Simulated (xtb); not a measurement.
**One shape, several levels: doublet C2H8AlAsO+**

We compute a comparison of 3 runs (GFN2-xTB, GFN0-xTB, GFN1-xTB) of doublet C2H8AlAsO+. 

The results are computed with xtb 6.7.1.

16 further runs of the same task are left out: 16 set aside as unsound or not needed.

### Step 1. Starting point

C2H8AlAsO+: 13 atoms, total charge +1, spin state doublet. As SMILES of the parent species, `O=CC[AsH2+][AlH3-]`. Geometry: a GFN2-xTB relaxation, a rough one for these elements and not checked as a minimum. This is one conformer, not always the lowest. That shape belongs to the parent species and isn't relaxed for this state.

Bond lengths: O1–C2 1.201 Å, C2–C3 1.480 Å, C3–As4 1.988 Å, As4–Al5 2.630 Å, C2–H6 1.112 Å, C3–H7 1.092 Å, C3–H8 1.097 Å, As4–H9 1.495 Å, As4–H10 1.510 Å, Al5–H11 1.569 Å, Al5–H12 1.566 Å, Al5–H13 1.576 Å. Some angles: O1–C2–C3 124.8°, C2–C3–As4 105.6°, C3–As4–Al5 86.8°, O1–C2–H6 120.8°, C3–C2–H6 114.3°, C2–C3–H7 112.9°, C2–C3–H8 112.0°, As4–C3–H7 109.3°, As4–C3–H8 106.0°, C3–As4–H9 94.9°.

### Step 2. Energy and forces at GFN2-xTB (run 1)

File coord:

```
$coord
     -2.576395906531     -0.287238370943      4.080145470202  o
     -0.320799906916     -0.143335726553      3.864924561868  c
      1.109930639299     -0.838452584235      1.564447566794  c
      0.916347095092      2.157953850755     -0.692471241108  as
     -0.599402229470     -0.968938173141     -4.246951595223  al
      0.856688441338      0.662632465600      5.406733209689  h
      3.088965220575     -1.275300572465      1.952351648396  h
      0.208455688807     -2.391637383326      0.528348527184  h
     -1.897681871610      2.375593608528     -0.561853371374  h
      1.195743102618      4.105543389317      1.374926933755  h
     -0.962418618011      1.233178577147     -6.199359935402  h
     -2.999770147492     -2.184447811022     -3.015643846939  h
      1.980319595040     -2.445551269662     -4.055616825104  h
$end
```

On the command line:

```sh
$ xtb coord --grad --chrg 1 --uhf 1 -P 1 | tee out.txt
```

What it wrote:

```text
* xtb version 6.7.1
[...]
          :  # basis functions                  40          :
[...]
          :  # electrons                        29          :
[...]
          :  Hamiltonian                  GFN2-xTB          :
[...]
          :  net charge                          1          :
          :  unpaired electrons                  1          :
[...]
   *** convergence criteria satisfied after 24 iterations ***
[...]
         ::                     SUMMARY                     ::
         :::::::::::::::::::::::::::::::::::::::::::::::::::::
         :: total energy             -15.330771155177 Eh    ::
         :: gradient norm              0.027610790626 Eh/a0 ::
         :: HOMO-LUMO gap              3.694712694487 eV    ::
         ::.................................................::
         :: SCC energy               -15.468140482297 Eh    ::
         :: -> isotropic ES            0.128010358384 Eh    ::
         :: -> anisotropic ES         -0.003003254292 Eh    ::
         :: -> anisotropic XC         -0.002138882029 Eh    ::
         :: -> dispersion             -0.007632892531 Eh    ::
         :: repulsion energy           0.137369327120 Eh    ::
         :: add. restraining           0.000000000000 Eh    ::
         :: total charge               1.000000000036 e     ::
         :::::::::::::::::::::::::::::::::::::::::::::::::::::
[...]
        15        1.2617           -0.5975440             -16.2600 (HOMO)
        16                         -0.4617658             -12.5653 (LUMO)
[...]
          | TOTAL ENERGY              -15.330771155177 Eh   |
          | GRADIENT NORM               0.027610790626 Eh/α |
          | HOMO-LUMO GAP               3.694712694487 eV   |
           -------------------------------------------------
[...]
```

Standard error:

```text
normal termination of xtb
```

Wall time 0.055 s (1 thread of Intel Xeon Platinum 8259CL at 2.50GHz (Skylake/Cascade Lake), shared host).

### Step 3. Energy and forces at GFN0-xTB (run 2)

File input.inp:

```
$chrg 1
$spin 1
$end
```

File in.coord:

```
$coord angs
    -1.3633700    -0.1520000     2.1591200  O
    -0.1697600    -0.0758500     2.0452300  C
     0.5873500    -0.4436900     0.8278700  C
     0.4849100     1.1419400    -0.3664400  As
    -0.3171900    -0.5127400    -2.2473900  Al
     0.4533400     0.3506500     2.8611200  H
     1.6346100    -0.6748600     1.0331400  H
     0.1103100    -1.2656000     0.2795900  H
    -1.0042100     1.2571100    -0.2973200  H
     0.6327600     2.1725600     0.7275800  H
    -0.5092900     0.6525700    -3.2805600  H
    -1.5874100    -1.1559600    -1.5958100  H
     1.0479400    -1.2941300    -2.1461400  H
$end
```

On the command line:

```sh
$ xtb in.coord --gfn 0 --grad -I input.inp --parallel 1 | tee run.log
```

What it wrote:

```text
* xtb version 6.7.1
[...]
          :  # basis functions                  48          :
[...]
          :  # electrons                        29          :
[...]
 Zeroth order Hamiltonian       ...        0 min,  0.001 sec ( 10.153%)
[...]
         ::                     SUMMARY                     ::
         :::::::::::::::::::::::::::::::::::::::::::::::::::::
         :: total energy             -14.112453026707 Eh    ::
         :: gradient norm              0.084420554535 Eh/a0 ::
         :: HOMO-LUMO gap              3.416514082862 eV    ::
         ::.................................................::
         :: H0 energy                -15.536281242755 Eh    ::
         :: repulsion energy           0.137766025348 Eh    ::
         :: electrostat energy         1.301731989015 Eh    ::
         :: -> Gsolv                   0.000000000000 Eh    ::
         ::    -> Gsasa                0.000000000000 Eh    ::
         ::    -> Gshift               0.000000000000 Eh    ::
         :: dispersion energy         -0.003311315639 Eh    ::
         :: short-range corr.         -0.012358482676 Eh    ::
         :: add. restraining           0.000000000000 Eh    ::
         :: total charge               1.000000000000 e     ::
         :::::::::::::::::::::::::::::::::::::::::::::::::::::
[...]
        15        1.0000           -0.4044019             -11.0043 (HOMO)
        16                         -0.2788473              -7.5878 (LUMO)
[...]
          | TOTAL ENERGY              -14.112453026707 Eh   |
          | GRADIENT NORM               0.084420554535 Eh/α |
          | HOMO-LUMO GAP               3.416514082862 eV   |
           -------------------------------------------------
[...]
```

Standard error:

```text
normal termination of xtb
```

It took 0.059 s on 1 thread of Intel Xeon Platinum 8259CL at 2.50GHz (Skylake/Cascade Lake), shared host.

### Step 4. Energy and forces at GFN1-xTB (run 3)

File coord:

```
$coord angs
    -1.3633700    -0.1520000     2.1591200  O
    -0.1697600    -0.0758500     2.0452300  C
     0.5873500    -0.4436900     0.8278700  C
     0.4849100     1.1419400    -0.3664400  As
    -0.3171900    -0.5127400    -2.2473900  Al
     0.4533400     0.3506500     2.8611200  H
     1.6346100    -0.6748600     1.0331400  H
     0.1103100    -1.2656000     0.2795900  H
    -1.0042100     1.2571100    -0.2973200  H
     0.6327600     2.1725600     0.7275800  H
    -0.5092900     0.6525700    -3.2805600  H
    -1.5874100    -1.1559600    -1.5958100  H
     1.0479400    -1.2941300    -2.1461400  H
$end
```

On the command line:

```sh
$ xtb coord --grad --json --gfn 1 --chrg 1 --uhf 1 --parallel 1 > run.log
```

What it wrote:

```text
* xtb version 6.7.1
[...]
          :  # basis functions                  48          :
[...]
          :  # electrons                        29          :
[...]
          :  Hamiltonian                  GFN1-xTB          :
[...]
          :  net charge                          1          :
          :  unpaired electrons                  1          :
[...]
   *** convergence criteria satisfied after 20 iterations ***
[...]
         ::                     SUMMARY                     ::
         :::::::::::::::::::::::::::::::::::::::::::::::::::::
         :: total energy             -16.324260484957 Eh    ::
         :: gradient norm              0.042323640767 Eh/a0 ::
         :: HOMO-LUMO gap              3.861205776542 eV    ::
         ::.................................................::
         :: SCC energy               -16.452384788325 Eh    ::
         :: -> electrostatic           0.147156212137 Eh    ::
         :: repulsion energy           0.133352514328 Eh    ::
         :: dispersion energy         -0.005228210960 Eh    ::
         :: halogen bond corr.         0.000000000000 Eh    ::
         :: add. restraining           0.000000000000 Eh    ::
         :: total charge               1.000000000000 e     ::
         :::::::::::::::::::::::::::::::::::::::::::::::::::::
[...]
        15        1.1431           -0.6308030             -17.1650 (HOMO)
        16                         -0.4889063             -13.3038 (LUMO)
[...]
          | TOTAL ENERGY              -16.324260484957 Eh   |
          | GRADIENT NORM               0.042323640767 Eh/α |
          | HOMO-LUMO GAP               3.861205776542 eV   |
           -------------------------------------------------
[...]
```

Standard error:

```text
normal termination of xtb
```

Run time: 0.088 s. Hardware: 1 thread of Intel Xeon Platinum 8259CL at 2.50GHz (Skylake/Cascade Lake), shared host.

### Step 5. The series

```
run     level  energy (Eh)  HOMO energy (eV)  LUMO energy (eV)  dispersion energy (kJ/mol)  wall time
  1  GFN2-xTB   -15.330771            -16.26            -12.57                      -20.04    0.055 s
  2  GFN0-xTB   -14.112453            -11.00             -7.59                       -8.69    0.059 s
  3  GFN1-xTB   -16.324260            -17.16            -13.30                      -13.73    0.088 s
```

### Step 6. Summary of results

| quantity | value |
| --- | --- |
| run 3: total energy | -16.32426 Eh |
| run 3: HOMO energy (partly filled) | -17.16 eV |
| run 3: LUMO energy | -13.30 eV |
| run 3: dispersion energy | -13.73 kJ/mol |
| run 3: largest force on an atom | 1.109 eV/Å |

**Reading.** Force-field and semi-empirical energies have zeros of their own, so their totals don't compare. All runs together took 0.2 s, the longest 0.088 s.
